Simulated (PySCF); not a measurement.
# BeAt+: from the state search to spectroscopic constants, part 2 of 2

PySCF 2.14.0; Be def2-SVPD, At def2-SVPD with ECP60; scalar-relativistic core potentials. Earlier steps stand in the parts before.

### Step 8. M06-2X (hybrid meta-GGA)

Log of the SCF at 2.186 Å:

```text
[... 13 set-up lines left out, the same as in an earlier log ...]
max_memory 909 MB (current use 318 MB)
[... 3 set-up lines left out, the same as in an earlier log ...]
XC functionals = M062X
    Y. Zhao and D. G. Truhlar.,  Theor. Chem. Acc. 120, 215 (2008)
    Y. Zhao and D. G. Truhlar.,  Theor. Chem. Acc. 120, 215 (2008)
[... 2 set-up lines left out, the same as in an earlier log ...]
init E= -276.768266648941
cycle= 1 E= -276.769729725238  delta_E= -0.00146  |g|= 0.0273  |ddm|= 0.127
cycle= 2 E= -276.769533203309  delta_E= 0.000197  |g|= 0.0329  |ddm|= 0.112
cycle= 3 E= -276.770427687771  delta_E= -0.000894  |g|= 0.000885  |ddm|= 0.0581
cycle= 4 E= -276.770429093822  delta_E= -1.41e-06  |g|= 0.000278  |ddm|= 0.00289
cycle= 5 E= -276.770429287163  delta_E= -1.93e-07  |g|= 7.67e-05  |ddm|= 0.00134
cycle= 6 E= -276.770429306655  delta_E= -1.95e-08  |g|= 2.25e-05  |ddm|= 0.000392
cycle= 7 E= -276.770429308017  delta_E= -1.36e-09  |g|= 2.31e-06  |ddm|= 0.000132
cycle= 8 E= -276.770429308022  delta_E= -4.95e-12  |g|= 1.37e-07  |ddm|= 8.13e-06
Extra cycle  E= -276.770429308022  delta_E= -2.27e-13  |g|= 7.26e-08  |ddm|= 5.74e-07
converged SCF energy = -276.770429308022  <S^2> = -7.1054274e-15  2S+1 = 1
```

Re = 2.166 Å, ωe = 690 cm⁻¹, ωexe = 3.42 cm⁻¹, αe = 0.00284 cm⁻¹, Be = 0.4159 cm⁻¹, De = 3.69 eV, μ = -8.54 D. 13 s of CPU time for 12 points, integrals apart.

### Step 9. r²SCANh

The SCF at the reference distance, 2.186 Å, printed:

```text
[... 17 set-up lines left out, the same as in an earlier log ...]
XC functionals = HYB_MGGA_XC_R2SCANH
    M. Bursch, H. Neugebauer, S. Ehlert, and S. Grimme.,  J. Chem. Phys. 156, 134105 (2022)
[... 2 set-up lines left out, the same as in an earlier log ...]
init E= -276.985654980488
cycle= 1 E= -276.985755172559  delta_E= -0.0001  |g|= 0.0101  |ddm|= 0.0726
cycle= 2 E= -276.985449884361  delta_E= 0.000305  |g|= 0.0209  |ddm|= 0.0566
cycle= 3 E= -276.985871635906  delta_E= -0.000422  |g|= 0.00118  |ddm|= 0.0353
cycle= 4 E= -276.985872937495  delta_E= -1.3e-06  |g|= 0.000169  |ddm|= 0.00244
cycle= 5 E= -276.985872958858  delta_E= -2.14e-08  |g|= 2.15e-05  |ddm|= 0.000361
cycle= 6 E= -276.985872959257  delta_E= -3.98e-10  |g|= 5.76e-07  |ddm|= 7.04e-05
Extra cycle  E= -276.985872959257  delta_E= -1.14e-13  |g|= 6.67e-07  |ddm|= 2.07e-06
converged SCF energy = -276.985872959257  <S^2> = -1.2434498e-14  2S+1 = 1
```

Re = 2.186 Å, ωe = 679 cm⁻¹, ωexe = 3.25 cm⁻¹, αe = 0.00273 cm⁻¹, Be = 0.4084 cm⁻¹, De = 4.39 eV, μ = -8.32 D.

### Step 10. B3LYP

Log of the SCF at 2.186 Å:

```text
[... 17 set-up lines left out, the same as in an earlier log ...]
XC functionals = B3LYP
    P. J. Stephens, F. J. Devlin, C. F. Chabalowski, and M. J. Frisch.,  J. Phys. Chem. 98, 11623 (1994)
[... 2 set-up lines left out, the same as in an earlier log ...]
init E= -276.991707251057
cycle= 1 E= -276.991910286018  delta_E= -0.000203  |g|= 0.00801  |ddm|= 0.101
cycle= 2 E= -276.991769363437  delta_E= 0.000141  |g|= 0.0149  |ddm|= 0.0441
cycle= 3 E= -276.991974568755  delta_E= -0.000205  |g|= 0.000985  |ddm|= 0.0271
cycle= 4 E= -276.991975202508  delta_E= -6.34e-07  |g|= 0.000262  |ddm|= 0.00198
cycle= 5 E= -276.991975264562  delta_E= -6.21e-08  |g|= 4.23e-05  |ddm|= 0.000585
cycle= 6 E= -276.991975266536  delta_E= -1.97e-09  |g|= 1.45e-06  |ddm|= 8.2e-05
cycle= 7 E= -276.991975266539  delta_E= -3.01e-12  |g|= 1.47e-07  |ddm|= 5.99e-06
Extra cycle  E= -276.99197526654  delta_E= -3.98e-13  |g|= 1.45e-07  |ddm|= 7.07e-07
converged SCF energy = -276.99197526654  <S^2> = -3.5527137e-15  2S+1 = 1
```

Re = 2.191 Å, ωe = 662 cm⁻¹, ωexe = 3.51 cm⁻¹, αe = 0.00292 cm⁻¹, Be = 0.4065 cm⁻¹, De = 4.21 eV, μ = -8.09 D. 9.1 s of CPU time for 12 points, integrals apart.

### Step 11. LC-ωPBE (range-separated hybrid)

The SCF at the reference distance, 2.186 Å, printed:

```text
[... 13 set-up lines left out, the same as in an earlier log ...]
max_memory 909 MB (current use 319 MB)
[... 3 set-up lines left out, the same as in an earlier log ...]
XC functionals = LC_WPBE
    O. A. Vydrov and G. E. Scuseria.,  J. Chem. Phys. 125, 234109 (2006)
[... 2 set-up lines left out, the same as in an earlier log ...]
init E= -276.909973782263
cycle= 1 E= -276.912020567428  delta_E= -0.00205  |g|= 0.0131  |ddm|= 0.12
cycle= 2 E= -276.912171465353  delta_E= -0.000151  |g|= 0.00639  |ddm|= 0.0421
cycle= 3 E= -276.912206716007  delta_E= -3.53e-05  |g|= 0.00236  |ddm|= 0.0135
cycle= 4 E= -276.912212683618  delta_E= -5.97e-06  |g|= 0.000447  |ddm|= 0.00693
cycle= 5 E= -276.912213149751  delta_E= -4.66e-07  |g|= 0.000148  |ddm|= 0.00184
cycle= 6 E= -276.91221323711  delta_E= -8.74e-08  |g|= 3.94e-05  |ddm|= 0.000907
cycle= 7 E= -276.912213191987  delta_E= 4.51e-08  |g|= 1.11e-05  |ddm|= 0.000202
cycle= 8 E= -276.912213192522  delta_E= -5.34e-10  |g|= 1.54e-06  |ddm|= 6.64e-05
Extra cycle  E= -276.912213192526  delta_E= -4.55e-12  |g|= 6.56e-07  |ddm|= 4.16e-06
converged SCF energy = -276.912213192526  <S^2> = -1.0658141e-14  2S+1 = 1
```

Re = 2.168 Å, ωe = 692 cm⁻¹, ωexe = 3.38 cm⁻¹, αe = 0.00282 cm⁻¹, Be = 0.4152 cm⁻¹, De = 3.94 eV, μ = -8.49 D.

### Step 12. RHF (mean field)

The SCF at the reference distance, 2.186 Å, printed:

```text
******** <class 'pyscf.scf.hf_symm.SymAdaptedRHF'> ********
method = SymAdaptedRHF
[... 12 set-up lines left out, the same as in an earlier log ...]
Overwritten attributes  get_k get_occ get_jk get_hcore get_j  of <class 'pyscf.scf.hf_symm.SymAdaptedRHF'>
<class 'pyscf.scf.hf_symm.SymAdaptedRHF'> does not have attributes  refdm
[... 1 set-up line left out, the same as in an earlier log ...]
init E= -275.674980824723
cycle= 1 E= -275.681964464306  delta_E= -0.00698  |g|= 0.0319  |ddm|= 0.492
cycle= 2 E= -275.682397203725  delta_E= -0.000433  |g|= 0.0102  |ddm|=  0.1
cycle= 3 E= -275.682452039907  delta_E= -5.48e-05  |g|= 0.00503  |ddm|= 0.0231
cycle= 4 E= -275.682464114979  delta_E= -1.21e-05  |g|= 0.000954  |ddm|= 0.0141
cycle= 5 E= -275.682465148803  delta_E= -1.03e-06  |g|= 0.000375  |ddm|= 0.00341
cycle= 6 E= -275.682465353466  delta_E= -2.05e-07  |g|= 9.08e-05  |ddm|= 0.00189
cycle= 7 E= -275.682465369544  delta_E= -1.61e-08  |g|= 2.78e-05  |ddm|= 0.000462
cycle= 8 E= -275.682465371401  delta_E= -1.86e-09  |g|= 4.72e-06  |ddm|= 0.000173
cycle= 9 E= -275.682465371442  delta_E= -4.18e-11  |g|= 2.68e-07  |ddm|= 3.11e-05
Extra cycle  E= -275.682465371442  delta_E= 2.27e-13  |g|= 8.63e-08  |ddm|= 8.24e-07
converged SCF energy = -275.682465371442
```

Re = 2.199 Å, ωe = 662 cm⁻¹, ωexe = 3.54 cm⁻¹, αe = 0.00290 cm⁻¹, Be = 0.4033 cm⁻¹, De = 2.90 eV, μ = -9.23 D. 0.82 s of CPU time for 12 points, integrals apart.

### Step 13. Correlated methods on the Hartree–Fock reference

Reference: RHF; core orbitals frozen: 4; virtual orbitals above 20 hartree dropped in coupled cluster: 4. MP2 keeps all virtuals, so it differs from the MP2 energy in the coupled-cluster log.

The coupled-cluster run at the reference distance, 2.186 Å, printed:

```text
******** <class 'pyscf.cc.ccsd.CCSD'> ********
CC2 = 0
CCSD nocc = 10, nmo = 39
frozen orbitals [0, 1, 2, 3, 43, 44, 45, 46]
max_cycle = 80
direct = 0
conv_tol = 1e-07
conv_tol_normt = 1e-05
diis_space = 8
diis_start_cycle = 0
diis_start_energy_diff = 1e+09
max_memory 909 MB (current use 319 MB)
Init t2, MP2 energy = -275.809231761869  E_corr(MP2) -0.126766390426693
Init E_corr(CCSD) = -0.126766390426697
cycle = 1  E_corr(CCSD) = -0.130065855941648  dE = -0.00329946551  norm(t1,t2) = 0.0525213
cycle = 2  E_corr(CCSD) = -0.133795427108302  dE = -0.00372957117  norm(t1,t2) = 0.0184573
cycle = 3  E_corr(CCSD) = -0.134052744671761  dE = -0.000257317563  norm(t1,t2) = 0.0113682
cycle = 4  E_corr(CCSD) = -0.135029218145052  dE = -0.000976473473  norm(t1,t2) = 0.00553183
cycle = 5  E_corr(CCSD) = -0.134959513632948  dE = 6.97045121e-05  norm(t1,t2) = 0.000829557
cycle = 6  E_corr(CCSD) = -0.13494312328004  dE = 1.63903529e-05  norm(t1,t2) = 0.000276941
cycle = 7  E_corr(CCSD) = -0.13494379824569  dE = -6.7496565e-07  norm(t1,t2) = 6.55182e-05
cycle = 8  E_corr(CCSD) = -0.134944379134596  dE = -5.80888906e-07  norm(t1,t2) = 2.21845e-05
cycle = 9  E_corr(CCSD) = -0.134943974987545  dE = 4.04147052e-07  norm(t1,t2) = 9.66657e-06
cycle = 10  E_corr(CCSD) = -0.134944058624013  dE = -8.36364683e-08  norm(t1,t2) = 2.78248e-06
CCSD converged
E(CCSD) = -275.8174094300661  E_corr = -0.1349440586240128
CCSD(T) correction = -0.00530084924055157
```

Correlation energy (eV) along the bond:

| R (Å) | MP2 | SCS-MP2 | CCSD | CCSD(T) | T1 |
| --- | --- | --- | --- | --- | --- |
| 1.880 | -3.426 | -3.185 | n/a | n/a | n/a |
| 1.967 | -3.452 | -3.209 | -3.619 | -3.752 | 0.013 |
| 2.055 | -3.473 | -3.229 | -3.642 | -3.780 | 0.014 |
| 2.120 | -3.484 | -3.242 | -3.657 | -3.799 | 0.015 |
| 2.186 | -3.493 | -3.251 | -3.672 | -3.816 | 0.016 |
| 2.252 | -3.497 | -3.259 | -3.686 | -3.832 | 0.016 |
| 2.339 | -3.498 | -3.265 | -3.703 | -3.850 | 0.018 |
| 2.448 | -3.492 | -3.268 | -3.724 | -3.871 | 0.019 |
| 2.579 | -3.476 | -3.268 | -3.748 | -3.892 | 0.021 |
| 2.754 | -3.450 | -3.270 | n/a | n/a | n/a |

RHF-MP2: Re = 2.205 Å, ωe = 673 cm⁻¹, ωexe = 3.17 cm⁻¹, αe = 0.00263 cm⁻¹, Be = 0.4011 cm⁻¹, De = 3.86 eV.

RHF-SCS-MP2: Re = 2.208 Å, ωe = 663 cm⁻¹, ωexe = 3.43 cm⁻¹, αe = 0.00277 cm⁻¹, Be = 0.4002 cm⁻¹, De = 3.63 eV.

RHF-CCSD: Re = 2.215 Å, ωe = 645 cm⁻¹, ωexe = 3.70 cm⁻¹, αe = 0.00297 cm⁻¹, Be = 0.3977 cm⁻¹, De = 3.22 eV.

RHF-CCSD(T): Re = 2.217 Å, ωe = 647 cm⁻¹, ωexe = 3.56 cm⁻¹, αe = 0.00288 cm⁻¹, Be = 0.3969 cm⁻¹, De = 3.33 eV.

### Step 14. The curves together

Energy (eV) from each level's lowest point:

| R (Å) | RHF | RHF-MP2 | RHF-SCS-MP2 | RHF-CCSD | RHF-CCSD(T) | PBE | r²SCAN | r²SCANh | B3LYP | PBE0 | M06-2X | LC-ωPBE |
| --- | --- | --- | --- | --- | --- | --- | --- | --- | --- | --- | --- | --- |
| 1.880 | 1.108 | 1.175 | 1.175 | n/a | n/a | 1.058 | 1.054 | 1.039 | 1.040 | 1.010 | 0.917 | 0.936 |
| 1.967 | 0.514 | 0.555 | 0.556 | 0.567 | 0.578 | 0.486 | 0.479 | 0.468 | 0.473 | 0.450 | 0.388 | 0.399 |
| 2.055 | 0.176 | 0.196 | 0.198 | 0.206 | 0.212 | 0.162 | 0.156 | 0.149 | 0.155 | 0.140 | 0.105 | 0.110 |
| 2.120 | 0.047 | 0.055 | 0.057 | 0.062 | 0.064 | 0.041 | 0.037 | 0.034 | 0.038 | 0.030 | 0.014 | 0.016 |
| 2.186 | 0.000 | 0.000 | 0.000 | 0.000 | 0.000 | 0.000 | 0.000 | 0.000 | 0.000 | 0.000 | 0.000 | 0.000 |
| 2.252 | 0.017 | 0.012 | 0.009 | 0.003 | 0.001 | 0.021 | 0.026 | 0.029 | 0.024 | 0.032 | 0.047 | 0.045 |
| 2.339 | 0.112 | 0.106 | 0.098 | 0.080 | 0.077 | 0.120 | 0.135 | 0.142 | 0.126 | 0.146 | 0.178 | 0.176 |
| 2.448 | 0.310 | 0.310 | 0.293 | 0.258 | 0.256 | 0.322 | 0.351 | 0.363 | 0.330 | 0.366 | 0.416 | 0.415 |
| 2.579 | 0.614 | 0.630 | 0.597 | 0.537 | 0.538 | 0.630 | 0.678 | 0.696 | 0.637 | 0.694 | 0.760 | 0.763 |
| 2.754 | 1.060 | 1.102 | 1.041 | n/a | n/a | 1.079 | 1.157 | 1.181 | 1.081 | 1.168 | 1.249 | 1.261 |

The whole job (state search and all levels along the bond) took 2.1 min on 1 thread of Arm Neoverse N1 (shared host), peak memory 0.55 GiB.

### Step 15. Constants by level of theory

The summary covers parts 1 to 2.

Lowest PBE0 solution found, without spin–orbit coupling: ¹Σ⁺ (singlet), closed shell. State 2 has its PBE0 minimum 1.44 eV higher. State 3 has its PBE0 minimum 1.50 eV higher, as a spin-mixed determinant (⟨S²⟩ = 1.00), so this is no gap between pure states. The other levels ran on the lowest alone.

| level | Re (Å) | ωe (cm⁻¹) | De (eV) | μ (D) |
| --- | --- | --- | --- | --- |
| RHF | 2.199 | 662 | 2.90 | -9.23 |
| RHF-MP2 | 2.205 | 673 | 3.86 | n/a |
| RHF-SCS-MP2 | 2.208 | 663 | 3.63 | n/a |
| RHF-CCSD | 2.215 | 645 | 3.22 | n/a |
| RHF-CCSD(T) | 2.217 | 647 | 3.33 | n/a |
| PBE | 2.194 | 660 | 4.44 | -7.75 |
| r²SCAN | 2.189 | 675 | 4.44 | -8.22 |
| r²SCANh | 2.186 | 679 | 4.39 | -8.32 |
| B3LYP | 2.191 | 662 | 4.21 | -8.09 |
| PBE0 | 2.182 | 677 | 4.29 | -8.15 |
| M06-2X | 2.166 | 690 | 3.69 | -8.54 |
| LC-ωPBE | 2.168 | 692 | 3.94 | -8.49 |

De is counted to Be + At+ in their ground configurations. A positive dipole points from Be to At; in an ion it is taken about the centre of mass and does not tell which atom is negative.

Differences from CCSD(T) in the same basis:

| level | Re (mÅ) | ωe (%) |
| --- | --- | --- |
| RHF | -18 | +2.3 |
| RHF-MP2 | -12 | +4.0 |
| RHF-SCS-MP2 | -9 | +2.6 |
| RHF-CCSD | -2 | -0.2 |
| PBE | -23 | +2.1 |
| r²SCAN | -28 | +4.4 |
| r²SCANh | -32 | +5.0 |
| B3LYP | -26 | +2.4 |
| PBE0 | -35 | +4.6 |
| M06-2X | -51 | +6.7 |
| LC-ωPBE | -49 | +7.0 |

Time per point (s) on 1 thread of Arm Neoverse N1, shared host (CPU time, shared integrals of 0.17 s apart; correlated levels include their reference; CCSD comes with the CCSD(T) run); the times are rough: RHF 0.068, RHF-MP2 0.12, RHF-SCS-MP2 0.12, PBE 0.75, r²SCAN 1, r²SCANh 1, B3LYP 0.76, PBE0 1.2, M06-2X 1.1, LC-ωPBE 0.88; the reference 1.7.

What this shows: Against CCSD(T) in the same basis, the bond length is nearest at RHF-CCSD (-2 mÅ) and farthest at M06-2X (-51 mÅ); the wavenumber is nearest at RHF-CCSD (-0.2 %) and farthest at LC-ωPBE (+7.0 %). Hartree–Fock makes the bond too short and too stiff against this reference, as it mostly does. CCSD(T) in a basis this small is itself some way from its limit, more so than the functionals. Of the levels with a De here, RHF gives the least (2.90 eV) and r²SCAN the most (4.44 eV).

Correlated steps freeze 4 core orbitals. Spin–orbit coupling is left out, which matters for elements this heavy, above all for dissociation energies.
